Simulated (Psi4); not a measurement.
**CH2NOSn (SMILES O=C=[N][SnH2]) at UHSE06/def2-SVP (core potential)**

Aim: the vertical doublet–quartet gap of CH2NOSn at UHSE06/def2-SVP (core potential), from 2 runs. 

The results are computed with Psi4 1.11.

1 further run of the same task is left out (set aside as unsound or not needed).

### 1 The molecule

CH2NOSn: 6 atoms, total charge 0, spin state doublet. SMILES: `O=C=[N][SnH2]`. The coordinates come from a PBE0-D4/def2-TZVP relaxation.

Bond lengths: O1–C2 1.169 Å, C2–N3 1.200 Å, N3–Sn4 2.028 Å, Sn4–H5 1.720 Å, Sn4–H6 1.722 Å. Angles: O1–C2–N3 177.0°, C2–N3–Sn4 143.1°, N3–Sn4–H5 103.3°, N3–Sn4–H6 104.0°, H5–Sn4–H6 112.0°.

### 2 Energy and gradient at UHSE06/def2-SVP (core potential)

calc.dat reads:

```
memory 1600 MB

molecule {
  0 2
  O      1.570300    -2.129800     1.227400
  C      1.069400    -1.201300     0.724700
  N      0.608600    -0.217300     0.215700
  Sn    -1.068500     0.526400    -0.649600
  H     -0.474600     1.299100    -2.067100
  H     -1.663100     1.659000     0.502600
  symmetry c1
}

set globals {
  reference uks
  puream true
  e_convergence 1e-09
  d_convergence 1e-08
  scf_type pk
  dft_radial_points 99
  dft_spherical_points 590
  maxiter 100
}

energy_value, wavefunction = gradient("hse06/def2-SVP", return_wfn=True)
oeprop(wavefunction, "WIBERG_LOWDIN_INDICES", "MULLIKEN_CHARGES", "QUADRUPOLE", title="HSE06")
```

On the command line:

```bash
$ psi4 -i calc.dat -o calc.out -n 1
```

calc.out:

```text
[...]
    !!!  WARNING: ECP capability is in beta. Please check occupations closely.  !!!
[...]
  Running in c1 symmetry.
[...]
  Nuclear repulsion =  157.383906890994950
[...]
  Multiplicity = 2
[...]
  Nalpha       = 23
  Nbeta        = 22
[...]
    Number of basis functions: 78
[...]
   @UKS iter   1:  -383.00119291415115   -1.31544e+00   9.75281e-03 ADIIS/DIIS
[...]
   @UKS iter  15:  -383.25783138341660   -5.85487e-12   3.48629e-09 DIIS
[...]
   @S^2 Observed:                7.517612027E-01
[...]
    Orbital Energies [Eh]
    ---------------------
    Alpha Occupied:
       1A    -19.229813     2A    -14.386256     3A    -10.341782
       4A     -5.159030     5A     -3.493866     6A     -3.491576
       7A     -3.488105     8A     -1.095356     9A     -1.063641
      10A     -1.056613    11A     -1.055913    12A     -1.052715
      13A     -1.052120    14A     -0.917171    15A     -0.571954
      16A     -0.492606    17A     -0.455693    18A     -0.453149
      19A     -0.423700    20A     -0.354530    21A     -0.313174
      22A     -0.286159    23A     -0.226631
    Alpha Virtual:
      24A     -0.032972    25A      0.010367    26A      0.014040
[...]
  @UKS Final Energy:  -383.25783138341660
   => Energetics <=
    Nuclear Repulsion Energy =            157.3839068909949503
    One-Electron Energy =                -918.7348275325721261
    Two-Electron Energy =                 408.8516151166970758
    DFT Exchange-Correlation Energy =     -30.7585258585364762
    Empirical Dispersion Energy =           0.0000000000000000
    VV10 Nonlocal Energy =                  0.0000000000000000
    Total Energy =                       -383.2578313834166011
[...]
  -Total Gradient:
     Atom            X                  Y                   Z
    ------   -----------------  -----------------  -----------------
       1       -0.002183898263     0.004123495865    -0.002224903332
       2       -0.004956412770     0.006070104495    -0.003906555170
       3        0.000651692539    -0.005682544632     0.002240918654
       4        0.006014460693    -0.001439455028     0.003296993549
       5       -0.000560865390    -0.001287409041     0.002048994864
       6        0.001015349344    -0.001782047881    -0.001461102645
[...]
 Multipole Moments:
 ------------------------------------------------------------------------------------
     Multipole            Electronic (a.u.)      Nuclear  (a.u.)        Total (a.u.)
 ------------------------------------------------------------------------------------
 L = 1.  Multiply by 2.5417464519 to convert [e a0] to [Debye]
 Dipole X            :        -39.9395954           38.9273594           -1.0122360
 Dipole Y            :         29.3405842          -28.7790784            0.5615059
 Dipole Z            :        -25.2049960           24.6250062           -0.5799898
 Magnitude           :                                                    1.2947196
 L = 2.  Multiply by 1.3450342976 to convert [e a0^2] to [Debye ang]
 Quadrupole XX       :       -270.8707007          237.7997013          -33.0709994
 Quadrupole XY       :        212.0426052         -209.6592817            2.3833234
[...]
  Mulliken Charges: (a.u.)
   Center  Symbol    Alpha    Beta     Spin     Total
       1     O     4.10084  4.06710  0.03375 -0.16794
       2     C     2.92189  2.91251  0.00938  0.16559
       3     N     3.70748  3.66404  0.04344 -0.37152
       4    SN    11.10198 10.38631  0.71567  0.51171
       5     H     0.58318  0.48535  0.09784 -0.06853
       6     H     0.58462  0.48470  0.09993 -0.06932
   Total alpha = 23.00000, Total beta = 22.00000, Total charge =  0.00000
  Wiberg Bond Indices using Orthogonal Lowdin Orbitals:
[...]
```

Run time: 34 s. Hardware: 1 thread of Intel Xeon 6975P-C (Granite Rapids), shared host; peak memory 0.92 GiB.

### 3 The quartet

ch2nosn.xyz reads:

```xyz
6
CH2NOSn
O      1.570300    -2.129800     1.227400
C      1.069400    -1.201300     0.724700
N      0.608600    -0.217300     0.215700
Sn    -1.068500     0.526400    -0.649600
H     -0.474600     1.299100    -2.067100
H     -1.663100     1.659000     0.502600
```

calc.py reads:

```python
import psi4

psi4.set_memory(1600000000)
psi4.set_num_threads(1)
psi4.core.set_output_file('run.log', False)

with open('ch2nosn.xyz') as f:
    atoms = ''.join(f.readlines()[2:])
molecule = psi4.geometry('0 4\n' + atoms + 'symmetry c1\nno_reorient\nno_com')

psi4.set_options({
    'basis': 'def2-SVP',
    'reference': 'uks',
    'puream': True,
    'e_convergence': 1e-09,
    'd_convergence': 1e-08,
    'scf_type': 'pk',
    'dft_radial_points': 99,
    'dft_spherical_points': 590,
    'maxiter': 100,
})

e, wfn = psi4.gradient("hse06", return_wfn=True)
print('gradient / Eh bohr^-1')
print(e.np.round(6))
print(f'energy = {wfn.energy():.10f} Eh')
```

On the command line:

```bash
$ python calc.py
```

run.log:

```text
[...]
    !!!  WARNING: ECP capability is in beta. Please check occupations closely.  !!!
[...]
  Running in c1 symmetry.
[...]
  Nuclear repulsion =  157.383906890994979
[...]
  Multiplicity = 4
[...]
  Nalpha       = 24
  Nbeta        = 21
[...]
    Number of basis functions: 78
[...]
   @UKS iter   1:  -382.68602600339386   -9.94823e-01   1.03491e-02 DIIS/ADIIS
[...]
   @UKS iter  22:  -383.03692287823947   -6.59384e-12   7.25195e-09 DIIS
[...]
   @S^2 Observed:                3.763761127E+00
[...]
    Orbital Energies [Eh]
    ---------------------
    Alpha Occupied:
       1A    -19.311505     2A    -14.462150     3A    -10.383831
       4A     -5.137839     5A     -3.471924     6A     -3.469550
       7A     -3.468604     8A     -1.167911     9A     -1.047711
      10A     -1.038596    11A     -1.035213    12A     -1.033092
      13A     -1.031929    14A     -0.991214    15A     -0.604906
      16A     -0.557989    17A     -0.531793    18A     -0.516207
      19A     -0.450851    20A     -0.398089    21A     -0.371368
      22A     -0.351414    23A     -0.228452    24A     -0.072730
    Alpha Virtual:
      25A     -0.012990    26A     -0.001572    27A      0.008368
[...]
  @UKS Final Energy:  -383.03692287823947
   => Energetics <=
    Nuclear Repulsion Energy =            157.3839068909949788
    One-Electron Energy =                -917.7007299351924985
    Two-Electron Energy =                 407.9890645916030394
    DFT Exchange-Correlation Energy =     -30.7091644256450600
    Empirical Dispersion Energy =           0.0000000000000000
    VV10 Nonlocal Energy =                  0.0000000000000000
    Total Energy =                       -383.0369228782394657
[...]
 Multipole Moments:
 ------------------------------------------------------------------------------------
     Multipole            Electronic (a.u.)      Nuclear  (a.u.)        Total (a.u.)
 ------------------------------------------------------------------------------------
 L = 1.  Multiply by 2.5417464519 to convert [e a0] to [Debye]
 Dipole X            :          5.0288467           -4.5461141            0.4827326
 Dipole Y            :         20.9951435          -21.2186008           -0.2234574
 Dipole Z            :          0.6161851           -0.3371271            0.2790580
 Magnitude           :                                                    0.6006973
[...]
  -Total Gradient:
     Atom            X                  Y                   Z
    ------   -----------------  -----------------  -----------------
       1        0.007953951899     0.025415910540    -0.008299522501
       2       -0.048237927721     0.022017392278    -0.020179079665
       3       -0.036020432348    -0.022332128880    -0.008074423810
       4        0.088914685899    -0.015759852575     0.041081503878
       5       -0.008734768813    -0.003723315917     0.001070928280
       6       -0.003895581636    -0.005648397135    -0.005594879274
[...]
```

Standard output:

```text
gradient / Eh bohr^-1
[[ 0.007954  0.025416 -0.0083  ]
 [-0.048238  0.022017 -0.020179]
 [-0.03602  -0.022332 -0.008074]
 [ 0.088915 -0.01576   0.041082]
 [-0.008735 -0.003723  0.001071]
 [-0.003896 -0.005648 -0.005595]]
energy = -383.0369228782 Eh
```

It took 46 s on 1 thread of Intel Xeon 6975P-C (Granite Rapids), shared host; peak memory 0.91 GiB.

### 4 Summary of results

At UHSE06/def2-SVP (core potential):

| quantity | value |
| --- | --- |
| doublet: total energy | -383.25783 Eh |
| doublet: dipole moment | 3.29 D |
| doublet: HOMO energy (highest over α and β) | -6.17 eV |
| doublet: LUMO energy (lowest over α and β) | -4.10 eV |
| doublet: ⟨S²⟩ | 0.752 |
| doublet: largest force on an atom | 0.450 eV/Å |
| quartet: total energy | -383.03692 Eh |
| quartet: dipole moment | 1.53 D |
| quartet: HOMO energy (highest over α and β) | -1.98 eV |
| quartet: ⟨S²⟩ | 3.764 |
| quartet: largest force on an atom | 5.101 eV/Å |
| vertical energy of the quartet above the doublet | 6.011 eV |

In words: At this shape the quartet lies 6.01 eV (139 kcal/mol) above the doublet. The largest force (doublet) is 0.45 eV/Å: the shape isn't a stationary point for this species at this level.
